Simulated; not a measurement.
# HfCl (sextet): inputs that go wrong at distance Hf1–Cl2 = 4.333 Å

2 inputs are run for HfCl (sextet) as typed; the log has to tell whether the result can be used and what must change.

Computed with an electronic-structure code, Gaussian basis. Level: the settings change from run to run.

45 further runs of the same task are left out: 22 for a known fault of the program, 2 for a mislabelled method, 17 that didn't finish, 4 set aside as unsound or not needed.

## Step 1: The geometry

The geometry derives from a PBE0/def2-TZVP stationary point (not a proven minimum). One bond is set to the value named and the two fragments are kept rigid. No spin-orbit coupling is included. Elements past krypton take def2 core potentials.

2 atoms, charge 0, spin multiplicity 6.

Atoms are counted from 1 here; the program's logs count them from 0.

No contacts short enough for the rule that draws bonds.

## Step 2: Input 1

in.yaml reads:

```yaml
crystal:
  periodic: [false, false, false]
  atoms:
    - {symbol: Hf, position_ang: [0.000000, 0.000000, 0.000000]}
    - {symbol: Cl, position_ang: [0.000000, 0.000000, 4.333000]}
basis:
  gaussian: {orbitals: def2-mTZVP}
correlation: {method: sc_nevpt2, electrons: valence, active_space: {window: {electrons: 7, orbitals: 7}}}
scf: {omitted_lower_state_checks: [cluster_reference]}
magnetization: {spin_polarized: true, initial_magnetization: 5}
```

Launch:

```sh
> dft run in.yaml --threads 1 --pin off --events-out ev --progress --plain --max-ram 2393MiB
```

The program printed:

```text
Error: invalid value for `correlation.active_space`: it starts from restricted Hartree–Fock orbitals; set hamiltonian.xc: hf without magnetization.spin_polarized
```

Wall time 0.03 s (1 thread of Arm Neoverse V1, shared host).

What is wrong: The run was refused. An active space is asked on unrestricted orbitals. Cure: drop spin_polarized: true.

## Step 3: Input 2

in.yaml reads:

```yaml
crystal:
  periodic: [false, false, false]
  atoms:
    - {symbol: Hf, position_ang: [0.000000, 0.000000, 0.000000]}
    - {symbol: Cl, position_ang: [0.000000, 0.000000, 4.333000]}
basis:
  gaussian: {orbitals: def2-SVP}
magnetization: {spin_polarized: false, initial_magnetization: 5}
correlation: {method: sc_nevpt2, electrons: all, active_space: {window: {electrons: 7, orbitals: 7}, places: [1, 2]}}
```

The command is unchanged.

The program printed:

```text
Error: invalid value for `correlation.active_space`: name one of window, places and ras
```

Wall time 0.03 s (1 thread of Arm Neoverse V1, shared host).

**Diagnosis.** The run was refused. The active space is defined twice. To mend it, keep one definition.

## Step 4: How the runs ended

```
input                   level    ended                                              cause    time
    1  NEVPT2(7,7)/def2-mTZVP  refused  an active space is asked on unrestricted orbitals  0.03 s
    2    NEVPT2(7,7)/def2-SVP  refused                  the active space is defined twice  0.03 s
```

2 refused.
